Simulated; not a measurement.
**AlGa3Sb4: a closer look at a trial structure**

This session takes a relaxed cell of AlGa3Sb4 and sets out to see whether it has a gap, which orbitals make up the states near it and how charge is shared, tighten the relaxation, test it by its phonons and locate the band edges and the effective masses.

Program: an electronic-structure code. Level of theory: DFT PBE, scalar-relativistic, plane waves, PAW. These are calculated values, not measurements.

1 further run of the same task is left out (set aside as unsound or not needed).

## 1. The starting structure

The structure is cubic, space group P-43m (No. 215). Conventional cell: a = 6.216 Å, b = 6.216 Å, c = 6.216 Å, α = 90.00°, β = 90.00°, γ = 90.00°. Al (site symmetry -43m) has 4 Sb at 2.69 Å as nearest neighbours. Ga (site symmetry -42m) has 4 Sb at 2.69 Å as nearest neighbours. Sb (site symmetry 3m) has 3 Ga at 2.69 Å and 1 Al at 2.69 Å as nearest neighbours.

As a file:

```xyz
8
Lattice="6.2164 0.0000 0.0000 0.0000 6.2164 0.0000 0.0000 0.0000 6.2164" Properties=species:S:1:pos:R:3 pbc="T T T"
Al    3.1082    3.1082    3.1082
Ga    3.1082    0.0000    0.0000
Ga    0.0000    3.1082    0.0000
Ga    0.0000    0.0000    3.1082
Sb    4.6629    4.6629    1.5536
Sb    4.6629    1.5536    4.6629
Sb    1.5536    4.6629    4.6629
Sb    1.5536    1.5536    1.5536
```

The cell was relaxed beforehand at this level, from a generated guess; it needn't be the stable form of this composition. At a tolerance of 0.02 Å it has space group P-43m (No. 215); it has 30.03 Å³/atom, an uncorrected energy of -0.17 eV/atom over the elements.

## 2. Electronic structure at the relaxed geometry

File input.yaml:

```yaml
crystal:
  lattice:
    - [6.2164310022, 0.0, 0.0]
    - [0.0, 6.2164310022, 0.0]
    - [0.0, 0.0, 6.2164310022]
  atoms:
    - { symbol: Al, position: [0.5, 0.5, 0.5] }
    - { symbol: Ga, position: [0.5, 0.0, 0.0] }
    - { symbol: Ga, position: [0.0, 0.5, 0.0] }
    - { symbol: Ga, position: [0.0, 0.0, 0.5] }
    - { symbol: Sb, position: [0.7500877789, 0.7500877789, 0.2499122211] }
    - { symbol: Sb, position: [0.7500877789, 0.2499122211, 0.7500877789] }
    - { symbol: Sb, position: [0.2499122211, 0.7500877789, 0.7500877789] }
    - { symbol: Sb, position: [0.2499122211, 0.2499122211, 0.2499122211] }
basis:
  ecutwfc: 420
kpoints:
  mp_grid: { grid: [6, 6, 6] }
  band_path:
    path:
      - [[0.0, 0.0, 0.0], [0.0, 0.5, 0.0], [0.5, 0.5, 0.0], [0.0, 0.0, 0.0], [0.5, 0.5, 0.5], [0.0, 0.5, 0.0]]
      - [[0.5, 0.5, 0.5], [0.5, 0.5, 0.0]]
    npoints: 14
hamiltonian:
  xc: pbe
scf:
  occupations: { method: gaussian, width: 0.01 }
  n_extra_bands: 20
output:
  forces: true
  stress: true
  eigenvalues: true
  populations: true
  dos: { projected: true, de: 0.02, nscf_kmesh: { grid: [8, 8, 8] } }
  bader: true
```

Run with:

```sh
$ dft run input.yaml --threads 1 --pin off --max-ram 2560MiB --backend cpu --events-out ev --progress --plain --runs-dir out
```

What it wrote:

```text
Warning: RAYON_NUM_THREADS=1 ignored (pool sized by the plan → 1); use --threads N
scf.n_extra_bands = 20 over 51 filled bands (N_el = 102.0): the run solves 71 bands
Engine: dft, x86_64-unknown-linux-gnu
Pseudopotentials: kind: paw
Pseudopotential: Al, paw, valence charge 3, recommended cutoff 420 eV (normal), Al.paw
Pseudopotential: Ga, paw, valence charge 13, recommended cutoff 420 eV (normal), Ga.paw
Pseudopotential: Sb, paw, valence charge 15, recommended cutoff 420 eV (normal), Sb.paw
Functional definition: PBE
  parameter kappa = 0.804
  parameter beta = 0.06672455060314922
  exchange = pbe_x(kappa = kappa, mu = beta*pi^2/3)
  correlation = pbe_c(beta = beta)
Crystal: 8 atoms, lattice volume = 240.228 Å³
Basis set: ecut = 420 eV, 4697 PW (Γ), exchange–correlation on 90×90×90 points (8 copies of the dense FFT grid, shifted against one another)
Bands: 71, of which v1, the nominal top of the filled ones, is band 51 counted from 1 (50 counted from 0)
Symmetry: 24 space group operations
Space group: P-43m (ITA 215), of the structure as read, at distance tolerance 6.2e-5 Å
k-points: 20 of 216 (time reversal used)
Non-local potential: Al, projectors of the file, l = 0: 2, l = 1: 2, l = 2: 1
Non-local potential: Ga, projectors of the file, l = 0: 2, l = 1: 2, l = 2: 3, l = 3: 1
Non-local potential: Sb, projectors of the file, l = 0: 2, l = 1: 2, l = 2: 2, l = 3: 2
PAW form: soft (Blöchl's): semilocal exchange-correlation on the pseudo side does not see the compensation charge
PAW one-centre angular grid: Al, 110 points (default); XC on 64 Gauss nodes
PAW one-centre angular grid: Ga, 590 points (default); XC on 64 Gauss nodes
PAW one-centre angular grid: Sb, 590 points (default); XC on 64 Gauss nodes
Initial density: superposition of atomic densities (neutral atoms: chi_scale 0, normalization atom), corrected by the library's trained network
Initial wavefunctions: pseudopotential atomic-orbital guess
Functional: x = pbe(κ = 0.804, μ = 0.2195149727645171), c = pbe(β = 0.06672455060314922)
SCF iter   1: F=—  HF=-37825.841791 eV  |F-HF|=—  |Δ(HF+E_count)|=         —  Δρ=1.40e-3  dr2=9.30e-3  ethr=1.77e-3  ⟨swp⟩=6.2  Hψ=5786  notcnv=0  defer=63
preconditioner: auto → Resta (q_TF=auto, 2.365 Å⁻¹)  ε∞=2.7  [insulator: Δε(μ)=0.053 eV  Ē_g=14.323 eV  σ=0.010 eV  W_gap=1.00  n_scr=56 (ndim 8)  ℏωp=18.9 eV  f_vac=0.082  D(μ)=0.00/eV (n_scr^D=0)  ε∞_Penn≈2.7]
SCF iter   2: F=—  HF=-37825.835465 eV  |F-HF|=—  |Δ(HF+E_count)|=   6.33e-3  Δρ=7.92e-4  dr2=3.17e-3  ethr=9.11e-6  ⟨swp⟩=2.2  Hψ=2382  notcnv=0  defer=287
SCF iter   3: F=—  HF=-37825.836065 eV  |F-HF|=—  |Δ(HF+E_count)|=   6.00e-4  Δρ=6.68e-4  dr2=6.16e-4  ethr=3.11e-6  ⟨swp⟩=2.0  Hψ=1866  notcnv=0  defer=287
SCF iter   4: F=—  HF=-37825.835512 eV  |F-HF|=—  |Δ(HF+E_count)|=   5.53e-4  Δρ=1.89e-4  dr2=1.08e-4  ethr=6.04e-7  ⟨swp⟩=2.0  Hψ=1863  notcnv=0  defer=287
SCF iter   5: F=—  HF=-37825.835549 eV  |F-HF|=—  |Δ(HF+E_count)|=   3.75e-5  Δρ=6.87e-5  dr2=2.01e-5  ethr=1.06e-7  ⟨swp⟩=2.0  Hψ=2153  notcnv=0  defer=287
SCF iter   6: F=—  HF=-37825.835518 eV  |F-HF|=—  |Δ(HF+E_count)|=   3.18e-5  Δρ=2.69e-5  dr2=1.38e-6  ethr=1.97e-8  ⟨swp⟩=2.0  Hψ=1753  notcnv=0  defer=287
SCF iter   7: F=-37825.835520 eV  HF=-37825.835520 eV  |F-HF|=1.68e-7  |Δ(HF+E_count)|=   2.73e-6  Δρ=4.12e-6  dr2=5.24e-8  ethr=9.80e-11  ⟨swp⟩=13.9  Hψ=8923  notcnv=0
SCF 1 converged in 7 iterations: F = -37825.835520 eV  dr2 = 5.24e-8
NSCF: frozen V_eff on 86 k-points
NSCF: frozen V_eff on 35 k-points
SCF converged after 7 iterations
Free energy (F): -37825.835520 eV
Harris-Foulkes:  -37825.835520 eV  (|F-HF|=1.68e-7)
Internal energy: -37825.835520 eV  (E = F + TS)
E sigma→0 (E₀):  -37825.835520 eV
Entropy (-TS):   -0.000000 eV (-0.000 meV/atom)
Fermi energy:    6.801554 eV
--- Per-component energies (eV) ---
  E_band       = -1044.567316
  E_kinetic    = 1194.767006
  E_local      = -14297.733151  (includes V_loc(G=0)·N_el)
  E_nonlocal   = 2735.345634
  E_hartree    = 6564.556232
  E_xc         = -797.501072
  E_vxc        = -583.601066  (∫ρ·V_xc dr)
  E_paw        = -24739.076943  (= ΣΔE_a)
  E_vpaw       = -3222.451036  (= ΣTr[D̂ρ^β])
  E_aug_tail   = -0.000362  (compensation charges beyond the density's cutoff)
  E_ewald      = -8486.192866
  E_smearing   = -0.000000  (= −TS)
  E_closure    = -0.000000  (closes the sum)
  Σ components = -37825.835520   (vs F -37825.835520, Δ=0.00e0)
--- Forces (eV/Å), atoms counted from 1 ---
  atom   1  Al     0.00000000    -0.00000000     0.00000000
  atom   2  Ga     0.00000000    -0.00000000    -0.00000000
  atom   3  Ga     0.00000000    -0.00000000     0.00000000
  atom   4  Ga     0.00000000     0.00000000     0.00000000
  atom   5  Sb     0.00043509     0.00043509    -0.00043509
  atom   6  Sb     0.00043509    -0.00043509     0.00043509
  atom   7  Sb    -0.00043509     0.00043509     0.00043509
  atom   8  Sb    -0.00043509    -0.00043509    -0.00043509
  max |Σ_I F_I| component: 1.02e-16 eV/Å
--- Stress (GPa, compression-positive) ---
       -0.002660       0.000000       0.000000
        0.000000      -0.002660      -0.000000
        0.000000      -0.000000      -0.002660
  P = ⅓ Tr σ = -0.0027 GPa (-0.027 kbar)
--- Band table (eV; the first three rows and the last of 20) ---
  k-point 0: bands = ["-21.7880", "-21.7880", "-21.7848", "-21.7848", "-21.7848", "-21.7812", "-21.7812", "-21.7812", "-21.7704", "-21.7647", "-21.7647", "-21.7647", "-21.7603", "-21.7603", "-21.7603", "-21.7597", "-21.7597", "-21.7568", "-21.7568", "-21.7568", "-8.0962", "-8.0962", "-8.0962", "-8.0625", "-8.0625", "-8.0625", "-8.0485", "-8.0485", "-8.0485", "-8.0377", "-8.0341", "-8.0341", "-8.0265", "-8.0265", "-8.0256", "-4.2209", "-2.0534", "-2.0534", "-2.0534", "0.2656", "0.2656", "0.9496", "4.4432", "4.4432", "4.4432", "4.4568", "4.4568", "4.4568", "6.7732", "6.7732", "6.7732", "6.8280", "7.6856", "7.6856", "8.1174", "8.1174", "8.1174", "8.3079", "9.6489", "9.6489", "9.6489", "12.6983", "15.0895", "15.0895", "15.1897", "15.1897", "15.1897", "15.2604", "15.2604", "15.2604", "16.1997"]
  k-point 1: bands = ["-21.7878", "-21.7876", "-21.7850", "-21.7846", "-21.7846", "-21.7817", "-21.7814", "-21.7814", "-21.7701", "-21.7651", "-21.7647", "-21.7647", "-21.7603", "-21.7602", "-21.7602", "-21.7597", "-21.7595", "-21.7570", "-21.7570", "-21.7570", "-8.0952", "-8.0952", "-8.0950", "-8.0642", "-8.0622", "-8.0622", "-8.0500", "-8.0500", "-8.0487", "-8.0370", "-8.0339", "-8.0334", "-8.0271", "-8.0265", "-8.0260", "-4.1332", "-2.3472", "-2.0452", "-2.0452", "0.2950", "0.5166", "1.1438", "4.2279", "4.2363", "4.3025", "4.3025", "4.5467", "4.5467", "5.5083", "6.4710", "6.4710", "7.7174", "8.0079", "8.1666", "8.3644", "8.5354", "8.5354", "8.7227", "9.4142", "10.0734", "10.0734", "13.1878", "14.0559", "14.3317", "14.3684", "14.3684", "14.5230", "14.5997", "14.5997", "15.2115", "15.5622"]
  k-point 2: bands = ["-21.7872", "-21.7864", "-21.7855", "-21.7841", "-21.7841", "-21.7828", "-21.7818", "-21.7818", "-21.7691", "-21.7661", "-21.7647", "-21.7647", "-21.7603", "-21.7599", "-21.7598", "-21.7598", "-21.7590", "-21.7575", "-21.7574", "-21.7574", "-8.0931", "-8.0931", "-8.0921", "-8.0681", "-8.0611", "-8.0611", "-8.0536", "-8.0536", "-8.0492", "-8.0352", "-8.0333", "-8.0316", "-8.0286", "-8.0273", "-8.0264", "-3.8752", "-2.9100", "-2.0285", "-2.0285", "0.3577", "0.7519", "1.8891", "3.8539", "3.8833", "4.0533", "4.0533", "4.2387", "4.8309", "4.8309", "5.8719", "5.8719", "7.8611", "8.5347", "8.9314", "9.2970", "9.3770", "9.6008", "9.6008", "9.7510", "11.0223", "11.0223", "12.6910", "12.7401", "12.7401", "12.9135", "13.0249", "13.4169", "13.4169", "14.1970", "14.3799", "15.4421"]
  k-point 19: bands = ["-21.7849", "-21.7849", "-21.7849", "-21.7848", "-21.7848", "-21.7848", "-21.7825", "-21.7825", "-21.7675", "-21.7661", "-21.7661", "-21.7661", "-21.7599", "-21.7599", "-21.7590", "-21.7590", "-21.7590", "-21.7576", "-21.7576", "-21.7576", "-8.0932", "-8.0821", "-8.0821", "-8.0821", "-8.0608", "-8.0608", "-8.0608", "-8.0588", "-8.0588", "-8.0295", "-8.0295", "-8.0295", "-8.0282", "-8.0282", "-8.0282", "-2.8089", "-2.8089", "-2.8089", "-2.6111", "0.7233", "0.7233", "0.7233", "1.2991", "5.7148", "5.7148", "5.7148", "5.7591", "5.7591", "5.7883", "5.7883", "5.7883", "7.1265", "7.1265", "7.1265", "7.9421", "10.3705", "10.3705", "10.5354", "10.5354", "10.5354", "10.6199", "10.6199", "10.6199", "13.2845", "13.2845", "13.2845", "13.3754", "15.8040", "15.8040", "15.8040", "16.1178"]
--- Löwdin populations: 8 sites ---
  site symbol       q [e]
     0     Al      3.0068
     1     Ga     13.2731
     2     Ga     13.2731
     3     Ga     13.2731
     4     Sb     14.7500
     5     Sb     14.7500
     6     Sb     14.7500
     7     Sb     14.7500
  spilling = 0.001707 (of n_electrons = 102.000000)
--- Bader charges: 8 sites ---
  site symbol  charge [e]  shift [e]
     0     Al      1.6188     0.0029
     1     Ga      0.3336     0.0005
     2     Ga      0.3336     0.0005
     3     Ga      0.3336     0.0005
     4     Sb     -0.6549     0.0004
     5     Sb     -0.6549     0.0004
     6     Sb     -0.6549     0.0004
     7     Sb     -0.6549     0.0004
  estimated error of the sums over rays = 2.9e-4 e
```

It took 5.4 min on 1 thread of Intel Xeon Platinum 8259CL at 2.50GHz (Skylake/Cascade Lake), shared host; peak memory 1.1 GiB.

By site:

| atom | Löwdin electrons | Bader charge (e) | Bader volume (Å³) |
| --- | --- | --- | --- |
| Al1 | 3.01 | +1.62 | 12.1 |
| Ga2 | 13.27 | +0.33 | 22.1 |
| Ga3 | 13.27 | +0.33 | 22.1 |
| Ga4 | 13.27 | +0.33 | 22.1 |
| Sb5 | 14.75 | -0.65 | 40.5 |
| Sb6 | 14.75 | -0.65 | 40.5 |
| Sb7 | 14.75 | -0.65 | 40.5 |
| Sb8 | 14.75 | -0.65 | 40.5 |

The Löwdin counts miss 0.17 of the 102 electrons, which the atomic orbitals do not span, so they are no charges.

bands.tsv at the labelled points (eV, zero at the valence-band top; the bands nearest the gap):

```
point  band 48  band 49  band 50  band 51  band 52  band 53  band 54  band 55
    Γ    -2.32     0.00     0.00     0.00     0.05     0.91     0.91     1.34
    X    -1.52    -1.52    -1.45    -1.45     1.30     1.50     2.70     2.72
    M    -1.10    -1.10    -1.10    -1.04     1.88     2.01     2.01     2.39
    Γ    -2.32     0.00     0.00     0.00     0.05     0.91     0.91     1.34
    R    -1.01    -0.98    -0.98    -0.98     0.35     0.35     0.35     1.17
    X    -1.52    -1.52    -1.45    -1.45     1.30     1.50     2.70     2.72
    R    -1.01    -0.98    -0.98    -0.98     0.35     0.35     0.35     1.17
    M    -1.10    -1.10    -1.10    -1.04     1.88     2.01     2.01     2.39
```

Highest filled and lowest empty level along the path:

```
distance (1/Å)  highest filled (eV)  lowest empty (eV)
          0.00                 0.00               0.05
          0.14                -0.23               0.92
          0.29                -0.72               1.03
          0.43                -1.25               1.22
          0.58                -1.42               1.40
          0.72                -1.20               1.98
          0.87                -0.99               2.08
          1.01                -1.04               1.88
          1.21                -0.55               1.76
          1.42                -0.18               1.39
          1.62                -0.02               0.70
          1.85                -0.08               0.78
          2.10                -0.50               0.98
          2.35                -0.88               0.63
          2.60                -0.98               0.35
          2.81                -1.10               0.90
          3.01                -1.29               1.69
          3.21                -1.44               1.47
          3.35                -0.99               0.39
          3.50                -1.00               1.01
          3.64                -1.03               1.62
          3.78                -1.04               1.87
```

Counts of states by energy window (eV from the valence-band top), total and by projection:

| from | to | total | Al 3p | Ga 4s | Ga 4p | Sb 5s | Sb 5p |
| --- | --- | --- | --- | --- | --- | --- | --- |
| -8 | -7 | 0.00 | 0.00 | 0.00 | 0.00 | 0.00 | 0.00 |
| -7 | -6 | 1.51 | 0.02 | 0.79 | 0.04 | 0.06 | 0.56 |
| -6 | -5 | 3.92 | 0.10 | 1.34 | 0.26 | 0.32 | 1.52 |
| -5 | -4 | 1.45 | 0.04 | 0.28 | 0.13 | 0.19 | 0.60 |
| -4 | -3 | 2.37 | 0.17 | 0.13 | 0.58 | 0.13 | 1.24 |
| -3 | -2 | 6.20 | 0.57 | 0.16 | 1.71 | 0.12 | 3.52 |
| -2 | -1 | 6.49 | 0.53 | 0.09 | 1.65 | 0.07 | 4.06 |
| -1 | 0 | 2.07 | 0.12 | 0.01 | 0.45 | 0.01 | 1.44 |
| 0 | 1 | 0.21 | 0.01 | 0.06 | 0.03 | 0.04 | 0.06 |
| 1 | 2 | 5.00 | 0.36 | 1.03 | 0.90 | 0.50 | 1.74 |
| 2 | 3 | 4.32 | 0.43 | 0.38 | 1.13 | 0.48 | 1.13 |
| 3 | 4 | 6.46 | 0.82 | 0.17 | 2.56 | 0.37 | 1.51 |
| 4 | 5 | 6.16 | 0.72 | 0.12 | 2.02 | 0.17 | 1.61 |
| 5 | 6 | 4.93 | 0.45 | 0.11 | 1.49 | 0.19 | 1.20 |

A further 78 or so states lie below the table's range.

## 3. Tight relaxation for the response runs, on the response runs' mesh and smearing

input.yaml: that of step 2 with these lines changed.

```diff
@@ -18,7 +18,2 @@
   mp_grid: { grid: [6, 6, 6] }
-  band_path:
-    path:
-      - [[0.0, 0.0, 0.0], [0.0, 0.5, 0.0], [0.5, 0.5, 0.0], [0.0, 0.0, 0.0], [0.5, 0.5, 0.5], [0.0, 0.5, 0.0]]
-      - [[0.5, 0.5, 0.5], [0.5, 0.5, 0.0]]
-    npoints: 14
 hamiltonian:
@@ -27,3 +22,2 @@
   occupations: { method: gaussian, width: 0.01 }
-  n_extra_bands: 20
 output:
@@ -32,4 +26,10 @@
   eigenvalues: true
-  populations: true
-  dos: { projected: true, de: 0.02, nscf_kmesh: { grid: [8, 8, 8] } }
-  bader: true
+  write_density: true
+  write_potential: true
+  elf: true
+  volumetric_format: npy
+relax:
+  adjacent_minimum: "off"
+  f_tol: 0.001
+  max_steps: 60
+  cell: { stress_tol: 0.01 }
```

Run with:

```sh
$ dft run input.yaml --threads 1 --pin off --max-ram 2560MiB --backend cpu --events-out ev --progress --plain --runs-dir out
```

What it wrote (excerpt; [...] marks lines left out):

```text
Warning: RAYON_NUM_THREADS=1 ignored (pool sized by the plan → 1); use --threads N
[...]
[... 5 set-up lines as earlier in the session ...]
[...]
Crystal: 8 atoms, lattice volume = 240.228 Å³
Basis set: ecut = 420 eV, 4697 PW (Γ), exchange–correlation on 90×90×90 points (8 copies of the dense FFT grid, shifted against one another)
Bands: 62, of which v1, the nominal top of the filled ones, is band 51 counted from 1 (50 counted from 0)
[... 2 set-up lines as earlier in the session ...]
k-points: 20 of 216 (time reversal used)
[...]
       -0.000000      -0.000000      -0.002460
  P = ⅓ Tr σ = -0.0025 GPa (-0.025 kbar)
--- Band table (eV; the first three rows and the last of 20) ---
[...]
--- Relaxed structure (1 steps of the walk, 1 accepted, 1 SCFs on fresh bases) ---
  F+E_penalty+E_count = -37825.83552051 eV   max|allowed force component| = 4.356e-4 eV/Å   (the final SCF, on the basis selected at the relaxed cell)
  cell:  # Å, volume = 240.2278 Å³
    - [6.2164310022, 0.0, 0.0]
    - [0.0, 6.2164310022, 0.0]
    - [0.0, 0.0, 6.2164310022]
  atoms:
    - { symbol: Al, position: [0.5, 0.5, 0.5] }
    - { symbol: Ga, position: [0.5, 0.0, 0.0] }
    - { symbol: Ga, position: [0.0, 0.5, 0.0] }
    - { symbol: Ga, position: [0.0, 0.0, 0.5] }
    - { symbol: Sb, position: [0.7500877789000001, 0.7500877789000001, 0.24991222110000003] }
    - { symbol: Sb, position: [0.7500877789000001, 0.24991222110000003, 0.7500877789000001] }
    - { symbol: Sb, position: [0.24991222110000003, 0.7500877789000001, 0.7500877789000001] }
    - { symbol: Sb, position: [0.24991222110000003, 0.24991222110000003, 0.24991222110000003] }
```

Run time: 79 s. Hardware: 1 thread of Intel Xeon Platinum 8259CL at 2.50GHz (Skylake/Cascade Lake), shared host; peak memory 0.65 GiB.

Relaxation path:

| step | E - E(step 1) (eV/cell) | largest force component (eV/Å) | pressure (GPa) | volume (Å³) |
| --- | --- | --- | --- | --- |
| 1 | 0.0000 | 0.0004 | 0.00 | 240.23 |
| 2 | 0.0000 | 0.0004 | 0.00 | 240.23 |

Step 1 is the start. Step 2 repeats the geometry before it on a plane-wave basis chosen anew for that cell, so its energy need not be comparable with the rows above.

|  | before | after | change |
| --- | --- | --- | --- |
| a (Å) | 6.216 | 6.216 | 0.0 % |
| b (Å) | 6.216 | 6.216 | 0.0 % |
| c (Å) | 6.216 | 6.216 | 0.0 % |
| volume (Å³/atom) | 30.03 | 30.03 | 0.0 % |
| shortest distance (Å) | 2.691 | 2.691 | 0.0 % |
| space group (0.01 Å) | P-43m | P-43m | same |

The run keeps the 24 symmetry operations of the start, so it could not have lowered the symmetry.

Density in a lattice plane of the grid's cell (edges 6.22 and 6.22 Å, at 0.500 of the third edge), which holds Al and Ga.

Values in e/Å³, 12 rows by 12 columns:
```
 4.99  1.06  0.24  0.10  0.05  0.03  0.02  0.03  0.05  0.10  0.24  1.06
 0.31  0.24  0.16  0.11  0.08  0.05  0.04  0.05  0.08  0.11  0.16  0.24
 0.08  0.10  0.11  0.13  0.12  0.10  0.09  0.10  0.12  0.13  0.11  0.10
 0.04  0.05  0.08  0.12  0.16  0.18  0.17  0.18  0.16  0.12  0.08  0.05
 0.02  0.03  0.05  0.10  0.18  0.17  0.11  0.17  0.18  0.10  0.05  0.03
 0.00  0.02  0.04  0.09  0.17  0.11  0.06  0.11  0.17  0.09  0.04  0.02
 0.02  0.03  0.05  0.10  0.18  0.17  0.11  0.17  0.18  0.10  0.05  0.03
 0.04  0.05  0.08  0.12  0.16  0.18  0.17  0.18  0.16  0.12  0.08  0.05
 0.08  0.10  0.11  0.13  0.12  0.10  0.09  0.10  0.12  0.13  0.11  0.10
 0.31  0.24  0.16  0.11  0.08  0.05  0.04  0.05  0.08  0.11  0.16  0.24
 4.99  1.06  0.24  0.10  0.05  0.03  0.02  0.03  0.05  0.10  0.24  1.06
52.31  4.99  0.31  0.08  0.04  0.02  0.00  0.02  0.04  0.08  0.31  4.99
```
Columns run along the first of these edges and rows up along the second, over one cell in 12 and 12 even steps from the bottom left corner. Atoms in the plane (fractional): Al at (0.50, 0.50), Ga at (0.00, 0.00).

ELF in the same plane.

Ten even steps from ' ' (0.01) to '@' (0.73):
```
    ::--====--::..              ..::--====--::  
::::--==++++==--::..          ..::--==++++==--::
----==++****++==--::....  ....::--==++****++==--
====++********++++==--::..::--==++++********++==
----==++********##**++======++**##********++==--
....::--++****##%%%%##******##%%%%##****++--::..
    ..::--++**%%@@@@@@##**##@@@@@@%%**++--::..  
      ..::==**%%@@@@##--..--##@@@@%%**==::..    
        ..::==**##**::  ::  ::**##**==::..      
        ..::==++**==  ------  ==**++==::..      
        ..::==**##**::  ::  ::**##**==::..      
      ..::==**%%@@@@##--..--##@@@@%%**==::..    
    ..::--++**%%@@@@@@##**##@@@@@@%%**++--::..  
....::--++****##%%%%##******##%%%%##****++--::..
----==++********##**++======++**##********++==--
====++********++++==--::..::--==++++********++==
----==++****++==--::....  ....::--==++****++==--
::::--==++++==--::..          ..::--==++++==--::
    ::--====--::..              ..::--====--::  
**  ..----==--..                  ..--==----..  
```
Columns run along the first of these edges and rows up along the second, over one cell in 24 and 20 even steps from the bottom left corner. Atoms in the plane (fractional): Al at (0.50, 0.50), Ga at (0.00, 0.00).

Both are smooth fields of the valence electrons: close to the nuclei they are not physical.

Maxima of ELF outside the ion cores: 0.92 on the Al–Sb line, 1.0 Å from Al; 0.72 on the Sb–Ga line, 1.3 Å from Sb.

[end of part 1 of 2]
